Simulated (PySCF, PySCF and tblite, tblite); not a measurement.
# C₄H₈Se: a scan of pseudorotation, part 2 of 3

PySCF and tblite. Atoms count from 0. Earlier steps stand in the parts before.

### Step 9. Shieldings, coordinate held at 36.1: revPBE/pcSseg-1 in water

What the job is given:

```
{"job": {"kind": "nmr", "xc": "revPBE", "basis": "pcSseg-1", "solvent": "water", "every": 2, "pop": false}, "charge": 0, "multiplicity": 1}
C      0.760975    -0.679624     0.383704
C     -0.770344    -0.717066     0.218180
C     -1.308447     0.643190    -0.233727
Se     0.065093     1.995802     0.156846
C      1.328891     0.560412    -0.287005
H      1.003101    -0.640402     1.447259
H      1.223095    -1.576992    -0.030367
H     -1.055795    -1.466815    -0.521840
H     -1.227467    -1.000910     1.166070
H     -2.233566     0.919767     0.269411
H     -1.473789     0.670345    -1.312633
H      2.322555     0.818350     0.074431
H      1.349439     0.467316    -1.374919
```

Standard output:

```text
coarse grid: 47832 points
cycle   1  E = -2558.2075654002  dE = -6.926e-01  |g| = 9.049e-01  |ddm| = 3.396e+00
cycle   2  E = -2558.0932092192  dE =  1.144e-01  |g| = 9.786e-01  |ddm| = 1.157e+00
cycle   3  E = -2558.2500411379  dE = -1.568e-01  |g| = 3.265e-01  |ddm| = 1.054e+00
cycle   4  E = -2558.2782324767  dE = -2.819e-02  |g| = 5.554e-02  |ddm| = 3.545e-01
cycle   5  E = -2558.2788168761  dE = -5.844e-04  |g| = 2.155e-02  |ddm| = 5.262e-02
cycle   6  E = -2558.2789301071  dE = -1.132e-04  |g| = 2.566e-03  |ddm| = 1.854e-02
cycle   7  E = -2558.2789311780  dE = -1.071e-06  |g| = 9.436e-04  |ddm| = 2.976e-03
final grid: 100888 points
cycle   8  E = -2558.2789664240  dE =  8.024e-09  |g| = 1.314e-03  |ddm| = 3.470e-03
cycle   9  E = -2558.2789662031  dE =  2.209e-07  |g| = 1.846e-03  |ddm| = 3.228e-03
cycle  10  E = -2558.2789666955  dE = -4.924e-07  |g| = 1.224e-04  |ddm| = 1.720e-03
cycle  11  E = -2558.2789666992  dE = -3.684e-09  |g| = 3.414e-05  |ddm| = 1.439e-04
cycle  12  E = -2558.2789666995  dE = -3.192e-10  |g| = 5.317e-06  |ddm| = 3.810e-05
converged SCF energy = -2558.2789666995

GIAO shielding tensors (ppm)
atom      isotropic    diamagn.    paramagn.     s11        s22        s33       span
  0 C      145.373     246.089    -100.716    112.251    152.446    171.424     59.173
  1 C      151.169     245.830     -94.661    115.304    165.087    173.115     57.812
  2 C      142.945     246.119    -103.173     96.732    160.276    171.827     75.095
  3 Se    1498.993    2998.962   -1499.969   1090.769   1320.289   2085.920    995.152
  4 C      140.468     247.021    -106.552    100.995    154.680    165.731     64.736
  5 H       29.746      29.935      -0.189     24.597     27.838     36.804     12.207
  6 H       29.323      29.352      -0.029     23.780     26.923     37.265     13.485
  7 H       29.624      29.705      -0.081     23.867     27.591     37.415     13.547
  8 H       29.621      29.618       0.003     24.047     27.908     36.909     12.862
  9 H       28.612      28.728      -0.116     22.776     26.515     36.547     13.771
 10 H       28.419      29.382      -0.964     20.786     27.310     37.160     16.374
 11 H       28.730      28.891      -0.162     22.960     26.253     36.977     14.017
 12 H       28.673      29.741      -1.068     21.769     26.977     37.273     15.503
```

Run time: 11 s. Hardware: 1 thread of Arm Neoverse V2, shared host; peak memory 0.59 GiB.

Key values: HOMO -4.90 eV, LUMO -0.57 eV; dipole 2.53 D.

### Step 10. Shieldings, coordinate held at 108: revPBE/pcSseg-1 in water

What the job is given:

```
{"job": {"kind": "nmr", "xc": "revPBE", "basis": "pcSseg-1", "solvent": "water", "every": 2, "pop": false}, "charge": 0, "multiplicity": 1}
C      0.682822    -0.591401     0.498092
C     -0.729202    -0.729136    -0.060229
C     -1.352629     0.656038    -0.053779
Se     0.070697     1.897735    -0.646119
C      1.396721     0.461079    -0.332324
H      0.628449    -0.269819     1.540368
H      1.223250    -1.538463     0.455673
H     -0.679430    -1.109642    -1.082733
H     -1.329419    -1.419258     0.535561
H     -1.653621     0.958401     0.950659
H     -2.203020     0.746606    -0.727632
H      2.266157     0.885475     0.167435
H      1.695437     0.071570    -1.306944
```

Standard output:

```text
coarse grid: 47832 points
cycle   1  E = -2558.2139657410  dE = -6.932e-01  |g| = 9.014e-01  |ddm| = 3.376e+00
cycle   2  E = -2558.1037615737  dE =  1.102e-01  |g| = 9.668e-01  |ddm| = 1.140e+00
cycle   3  E = -2558.2562611017  dE = -1.525e-01  |g| = 3.219e-01  |ddm| = 1.040e+00
cycle   4  E = -2558.2836413116  dE = -2.738e-02  |g| = 5.383e-02  |ddm| = 3.528e-01
cycle   5  E = -2558.2841997351  dE = -5.584e-04  |g| = 2.088e-02  |ddm| = 5.105e-02
cycle   6  E = -2558.2843055215  dE = -1.058e-04  |g| = 2.500e-03  |ddm| = 1.722e-02
cycle   7  E = -2558.2843065159  dE = -9.944e-07  |g| = 9.222e-04  |ddm| = 2.869e-03
final grid: 100888 points
cycle   8  E = -2558.2843213480  dE = -6.814e-09  |g| = 1.277e-03  |ddm| = 3.463e-03
cycle   9  E = -2558.2843211571  dE =  1.909e-07  |g| = 1.783e-03  |ddm| = 3.071e-03
cycle  10  E = -2558.2843215992  dE = -4.420e-07  |g| = 9.245e-05  |ddm| = 1.630e-03
cycle  11  E = -2558.2843216012  dE = -2.000e-09  |g| = 2.843e-05  |ddm| = 1.061e-04
cycle  12  E = -2558.2843216014  dE = -2.146e-10  |g| = 4.279e-06  |ddm| = 2.899e-05
converged SCF energy = -2558.2843216014

GIAO shielding tensors (ppm)
atom      isotropic    diamagn.    paramagn.     s11        s22        s33       span
  0 C      144.710     246.993    -102.282    118.130    152.981    163.019     44.889
  1 C      144.671     247.003    -102.332    118.090    153.050    162.875     44.785
  2 C      144.579     246.272    -101.693    102.830    160.657    170.249     67.418
  3 Se    1547.645    2998.516   -1450.871   1084.714   1405.575   2152.646   1067.932
  4 C      144.517     246.274    -101.756    102.854    160.480    170.217     67.363
  5 H       30.135      30.417      -0.283     25.612     27.468     37.324     11.712
  6 H       29.316      29.378      -0.062     24.072     26.681     37.194     13.123
  7 H       30.132      30.415      -0.283     25.617     27.462     37.317     11.700
  8 H       29.310      29.377      -0.067     24.077     26.667     37.185     13.108
  9 H       28.602      29.439      -0.838     21.962     26.579     37.264     15.302
 10 H       28.648      28.840      -0.192     22.670     26.525     36.749     14.078
 11 H       28.644      28.835      -0.191     22.675     26.517     36.740     14.065
 12 H       28.604      29.436      -0.831     21.980     26.577     37.257     15.277
```

It took 11 s on 1 thread of Arm Neoverse V2, shared host; peak memory 0.68 GiB.

This run: HOMO -4.83 eV, LUMO -0.47 eV; dipole 2.75 D.

### Step 11. Shieldings, coordinate held at 179.9: revPBE/pcSseg-1 in water

What the job is given:

```
{"job": {"kind": "nmr", "xc": "revPBE", "basis": "pcSseg-1", "solvent": "water", "every": 2, "pop": false}, "charge": 0, "multiplicity": 1}
C      0.781995    -0.693101     0.248978
C     -0.749376    -0.784505     0.104273
C     -1.337965     0.600030    -0.111765
Se    -0.094406     1.487450    -1.345138
C      1.297715     0.669501    -0.221487
H      1.076892    -0.836549     1.290106
H      1.245559    -1.487694    -0.335492
H     -0.989169    -1.401410    -0.763523
H     -1.199505    -1.252290     0.981173
H     -1.360566     1.185387     0.809658
H     -2.334863     0.570479    -0.547889
H      1.458575     1.348364     0.618142
H      2.220097     0.596483    -0.795252
```

Standard output:

```text
coarse grid: 47832 points
cycle   1  E = -2558.2075965430  dE = -6.929e-01  |g| = 9.050e-01  |ddm| = 3.396e+00
cycle   2  E = -2558.0932811534  dE =  1.143e-01  |g| = 9.785e-01  |ddm| = 1.157e+00
cycle   3  E = -2558.2500928750  dE = -1.568e-01  |g| = 3.264e-01  |ddm| = 1.053e+00
cycle   4  E = -2558.2782629243  dE = -2.817e-02  |g| = 5.557e-02  |ddm| = 3.545e-01
cycle   5  E = -2558.2788488187  dE = -5.859e-04  |g| = 2.156e-02  |ddm| = 5.267e-02
cycle   6  E = -2558.2789621283  dE = -1.133e-04  |g| = 2.563e-03  |ddm| = 1.854e-02
cycle   7  E = -2558.2789631975  dE = -1.069e-06  |g| = 9.411e-04  |ddm| = 2.968e-03
final grid: 100888 points
cycle   8  E = -2558.2789512474  dE =  2.072e-08  |g| = 1.319e-03  |ddm| = 3.367e-03
cycle   9  E = -2558.2789510288  dE =  2.187e-07  |g| = 1.850e-03  |ddm| = 3.256e-03
cycle  10  E = -2558.2789515190  dE = -4.902e-07  |g| = 1.316e-04  |ddm| = 1.728e-03
cycle  11  E = -2558.2789515232  dE = -4.216e-09  |g| = 3.789e-05  |ddm| = 1.535e-04
cycle  12  E = -2558.2789515236  dE = -3.920e-10  |g| = 5.213e-06  |ddm| = 4.153e-05
converged SCF energy = -2558.2789515236

GIAO shielding tensors (ppm)
atom      isotropic    diamagn.    paramagn.     s11        s22        s33       span
  0 C      151.158     245.837     -94.679    115.361    165.060    173.052     57.691
  1 C      145.322     246.101    -100.779    112.193    152.372    171.402     59.210
  2 C      140.403     247.019    -106.615    100.999    154.508    165.703     64.703
  3 Se    1498.489    2998.955   -1500.467   1090.188   1319.969   2085.310    995.122
  4 C      142.913     246.110    -103.197     96.635    160.294    171.810     75.175
  5 H       29.623      29.709      -0.086     23.874     27.582     37.414     13.540
  6 H       29.623      29.621       0.002     24.058     27.905     36.907     12.848
  7 H       29.747      29.939      -0.192     24.597     27.841     36.802     12.205
  8 H       29.321      29.363      -0.042     23.776     26.925     37.260     13.484
  9 H       28.682      29.752      -1.070     21.792     26.980     37.274     15.482
 10 H       28.727      28.888      -0.161     22.965     26.248     36.967     14.002
 11 H       28.423      29.386      -0.964     20.790     27.316     37.162     16.373
 12 H       28.612      28.724      -0.112     22.772     26.517     36.548     13.776
```

Wall time 11 s (1 thread of Arm Neoverse V2, shared host); peak memory 0.68 GiB.

This run: HOMO -4.91 eV, LUMO -0.57 eV; dipole 2.53 D.

### Step 12. Shieldings, coordinate held at 252.4: revPBE/pcSseg-1 in water

What the job is given:

```
{"job": {"kind": "nmr", "xc": "revPBE", "basis": "pcSseg-1", "solvent": "water", "every": 2, "pop": false}, "charge": 0, "multiplicity": 1}
C      0.775166    -0.748160    -0.002838
C     -0.702684    -0.660500     0.382475
C     -1.366469     0.534734    -0.310705
Se     0.044866     1.668899    -1.109736
C      1.336047     0.660794    -0.023375
H      1.324841    -1.377656     0.699080
H      0.866100    -1.184731    -1.000186
H     -1.219568    -1.584602     0.122935
H     -0.777026    -0.527906     1.464265
H     -1.943337     1.145085     0.383364
H     -2.021079     0.228774    -1.127439
H      1.368789     1.104994     0.973157
H      2.319996     0.725948    -0.485378
```

Standard output:

```text
coarse grid: 47832 points
cycle   1  E = -2558.2105395621  dE = -6.954e-01  |g| = 9.034e-01  |ddm| = 3.400e+00
cycle   2  E = -2558.0983950270  dE =  1.121e-01  |g| = 9.726e-01  |ddm| = 1.155e+00
cycle   3  E = -2558.2529394379  dE = -1.545e-01  |g| = 3.239e-01  |ddm| = 1.049e+00
cycle   4  E = -2558.2806926800  dE = -2.775e-02  |g| = 5.428e-02  |ddm| = 3.531e-01
cycle   5  E = -2558.2812550920  dE = -5.624e-04  |g| = 2.115e-02  |ddm| = 5.146e-02
cycle   6  E = -2558.2813639863  dE = -1.089e-04  |g| = 2.528e-03  |ddm| = 1.784e-02
cycle   7  E = -2558.2813650184  dE = -1.032e-06  |g| = 9.374e-04  |ddm| = 2.922e-03
final grid: 100888 points
cycle   8  E = -2558.2813497831  dE =  3.243e-08  |g| = 1.332e-03  |ddm| = 3.290e-03
cycle   9  E = -2558.2813494939  dE =  2.891e-07  |g| = 1.914e-03  |ddm| = 3.236e-03
cycle  10  E = -2558.2813500673  dE = -5.733e-07  |g| = 1.823e-04  |ddm| = 1.762e-03
cycle  11  E = -2558.2813500757  dE = -8.410e-09  |g| = 3.341e-05  |ddm| = 1.957e-04
cycle  12  E = -2558.2813500760  dE = -3.020e-10  |g| = 5.354e-06  |ddm| = 4.018e-05
converged SCF energy = -2558.2813500760

GIAO shielding tensors (ppm)
atom      isotropic    diamagn.    paramagn.     s11        s22        s33       span
  0 C      141.675     246.427    -104.752    111.900    145.251    167.873     55.973
  1 C      149.833     246.401     -96.569    116.778    163.585    169.136     52.358
  2 C      147.445     245.251     -97.806     97.974    167.773    176.589     78.615
  3 Se    1504.095    2998.727   -1494.633   1064.302   1325.325   2122.657   1058.356
  4 C      142.123     247.028    -104.906    103.875    155.842    166.652     62.776
  5 H       29.294      29.283       0.011     23.867     26.564     37.452     13.585
  6 H       29.870      30.175      -0.305     25.496     27.394     36.718     11.222
  7 H       29.380      29.409      -0.029     24.135     27.260     36.746     12.611
  8 H       29.931      30.188      -0.257     24.269     27.891     37.634     13.364
  9 H       28.453      28.871      -0.419     21.479     27.053     36.826     15.347
 10 H       28.583      28.887      -0.305     22.224     26.737     36.786     14.562
 11 H       28.685      29.712      -1.027     22.219     26.531     37.306     15.088
 12 H       28.782      28.934      -0.152     23.014     26.253     37.079     14.065
```

Run time: 11 s. Hardware: 1 thread of Arm Neoverse V2, shared host; peak memory 0.68 GiB.

This run: HOMO -4.85 eV, LUMO -0.55 eV; dipole 2.63 D.

### Step 13. Shieldings, coordinate held at 323.6: revPBE/pcSseg-1 in water

What the job is given:

```
{"job": {"kind": "nmr", "xc": "revPBE", "basis": "pcSseg-1", "solvent": "water", "every": 2, "pop": false}, "charge": 0, "multiplicity": 1}
C      0.716988    -0.741142     0.091176
C     -0.760728    -0.604280     0.459728
C     -1.346378     0.514082    -0.379983
Se    -0.082447     1.999677    -0.140580
C      1.355255     0.640225    -0.091814
H      1.249445    -1.307313     0.855335
H      0.792328    -1.292983    -0.848307
H     -1.291731    -1.542524     0.289868
H     -0.852441    -0.344438     1.516614
H     -2.335334     0.826380    -0.048650
H     -1.377522     0.256669    -1.440133
H      2.009672     0.905710     0.739266
H      1.924939     0.709101    -1.018346
```

Standard output:

```text
coarse grid: 47832 points
cycle   1  E = -2558.2102979628  dE = -6.937e-01  |g| = 9.038e-01  |ddm| = 3.400e+00
cycle   2  E = -2558.0978030346  dE =  1.125e-01  |g| = 9.737e-01  |ddm| = 1.157e+00
cycle   3  E = -2558.2528897581  dE = -1.551e-01  |g| = 3.237e-01  |ddm| = 1.050e+00
cycle   4  E = -2558.2806154286  dE = -2.773e-02  |g| = 5.436e-02  |ddm| = 3.530e-01
cycle   5  E = -2558.2811795945  dE = -5.642e-04  |g| = 2.118e-02  |ddm| = 5.154e-02
cycle   6  E = -2558.2812887754  dE = -1.092e-04  |g| = 2.530e-03  |ddm| = 1.786e-02
cycle   7  E = -2558.2812898052  dE = -1.030e-06  |g| = 9.440e-04  |ddm| = 2.927e-03
final grid: 100888 points
cycle   8  E = -2558.2813024896  dE =  3.832e-08  |g| = 1.330e-03  |ddm| = 3.404e-03
cycle   9  E = -2558.2813021765  dE =  3.131e-07  |g| = 1.935e-03  |ddm| = 3.207e-03
cycle  10  E = -2558.2813027751  dE = -5.986e-07  |g| = 1.831e-04  |ddm| = 1.773e-03
cycle  11  E = -2558.2813027836  dE = -8.486e-09  |g| = 2.954e-05  |ddm| = 1.897e-04
cycle  12  E = -2558.2813027838  dE = -2.469e-10  |g| = 6.116e-06  |ddm| = 3.833e-05
converged SCF energy = -2558.2813027838

GIAO shielding tensors (ppm)
atom      isotropic    diamagn.    paramagn.     s11        s22        s33       span
  0 C      149.839     246.446     -96.607    116.764    163.565    169.187     52.423
  1 C      141.709     246.465    -104.756    112.055    145.283    167.789     55.734
  2 C      142.132     247.049    -104.917    103.792    155.979    166.626     62.834
  3 Se    1504.306    2998.721   -1494.414   1065.169   1325.024   2122.726   1057.557
  4 C      147.356     245.280     -97.924     97.948    167.688    176.431     78.484
  5 H       29.387      29.432      -0.045     24.134     27.274     36.753     12.620
  6 H       29.941      30.217      -0.276     24.271     27.908     37.643     13.372
  7 H       29.300      29.306      -0.006     23.883     26.564     37.453     13.569
  8 H       29.880      30.197      -0.317     25.517     27.396     36.726     11.210
  9 H       28.787      28.942      -0.155     23.014     26.262     37.084     14.070
 10 H       28.690      29.722      -1.032     22.219     26.531     37.321     15.102
 11 H       28.572      28.885      -0.313     22.222     26.724     36.770     14.547
 12 H       28.444      28.859      -0.414     21.489     27.034     36.809     15.320
```

Wall time 11 s (1 thread of Arm Neoverse V2, shared host); peak memory 0.68 GiB.

Key values: HOMO -4.85 eV, LUMO -0.55 eV; dipole 2.63 D.

### Step 14. Couplings, coordinate held at 359.9: B3LYP/pcseg-1+pcJ-1

What the job is given:

```
{"job": {"kind": "j", "xc": "B3LYP", "basis": {"default": "pcseg-1", "H": "pcJ-1"}, "nuclei": ["H"], "every": 4, "pop": false}, "charge": 0, "multiplicity": 1}
C      0.747850    -0.729115     0.246076
C     -0.787604    -0.662556     0.357012
C     -1.308493     0.587194    -0.333536
Se    -0.035107     1.999216     0.155903
C      1.326192     0.620942    -0.186390
H      1.164856    -1.020194     1.210130
H      1.045964    -1.485016    -0.482827
H     -1.251583    -1.551272    -0.073418
H     -1.067034    -0.616897     1.411009
H     -2.310099     0.862219    -0.007778
H     -1.291962     0.492723    -1.421190
H      2.237704     0.880579     0.349442
H      1.529812     0.644452    -1.258666
```

Standard output:

```text
coarse grid: 47832 points
cycle   1  E = -2558.5123512109  dE = -5.387e-01  |g| = 2.998e-01  |ddm| = 3.240e+00
cycle   2  E = -2558.5035551366  dE =  8.796e-03  |g| = 3.643e-01  |ddm| = 7.123e-01
cycle   3  E = -2558.5379278958  dE = -3.437e-02  |g| = 5.795e-02  |ddm| = 3.854e-01
cycle   4  E = -2558.5388404697  dE = -9.126e-04  |g| = 2.120e-02  |ddm| = 1.112e-01
cycle   5  E = -2558.5389618335  dE = -1.214e-04  |g| = 6.112e-03  |ddm| = 3.275e-02
cycle   6  E = -2558.5389709052  dE = -9.072e-06  |g| = 1.228e-03  |ddm| = 6.893e-03
final grid: 100888 points
cycle   7  E = -2558.5389932115  dE =  1.324e-07  |g| = 1.487e-03  |ddm| = 3.657e-03
cycle   8  E = -2558.5389928736  dE =  3.379e-07  |g| = 1.889e-03  |ddm| = 3.570e-03
cycle   9  E = -2558.5389937758  dE = -9.023e-07  |g| = 1.113e-04  |ddm| = 1.865e-03
cycle  10  E = -2558.5389937795  dE = -3.638e-09  |g| = 2.005e-05  |ddm| = 1.931e-04
cycle  11  E = -2558.5389937796  dE = -1.019e-10  |g| = 4.379e-06  |ddm| = 2.187e-05
converged SCF energy = -2558.5389937796

Indirect spin-spin couplings (Hz)
  i      j    bonds     total        FC       PSO       DSO        SD
  5 H    6 H    2    -13.228   -13.146     1.889    -1.970         -
  5 H    7 H    3      1.368     1.663     1.080    -1.376         -
  5 H    8 H    3     14.168    13.510    -0.339     0.996         -
  5 H   10 H    4     -0.986    -0.490     1.269    -1.766         -
  5 H   11 H    3     11.547    10.857    -0.128     0.818         -
  5 H   12 H    3     10.313    10.796     1.607    -2.089         -
  6 H    7 H    3     10.135     9.709    -0.190     0.616         -
  6 H    8 H    3      7.498     8.027     1.559    -2.088         -
  6 H    9 H    4     -1.213    -0.729     1.200    -1.685         -
  6 H   11 H    3      1.372     1.502     1.059    -1.189         -
  6 H   12 H    3     12.165    11.458    -0.198     0.905         -
  7 H    8 H    2    -13.318   -13.290     1.881    -1.908         -
  7 H    9 H    3      1.225     1.115     0.711    -0.601         -
  7 H   10 H    3      6.432     5.960     0.175     0.298         -
  7 H   11 H    4     -1.089    -0.562     1.278    -1.805         -
  7 H   12 H    4     -0.575    -0.430     0.699    -0.844         -
  8 H    9 H    3      7.498     6.859     0.061     0.577         -
  8 H   10 H    3     14.159    14.756     1.794    -2.390         -
  8 H   11 H    4     -0.558    -0.271     0.725    -1.012         -
  8 H   12 H    4     -1.068    -0.465     1.275    -1.878         -
  9 H   10 H    2    -10.724   -11.237     2.022    -1.509         -
  9 H   11 H    4     -0.569     0.762     1.157    -2.487         -
  9 H   12 H    4     -1.398    -0.487     0.996    -1.908         -
 10 H   11 H    4     -1.285    -0.427     1.017    -1.875         -
 10 H   12 H    4      0.764    -0.014    -0.637     1.415         -
 11 H   12 H    2    -11.276   -11.828     2.010    -1.458         -
```

Run time: 17 s. Hardware: 1 thread of Arm Neoverse V2, shared host; peak memory 0.81 GiB.

In short: HOMO -5.68 eV, LUMO 0.18 eV; dipole 1.80 D.

(Part 2 of 3 ends here.)
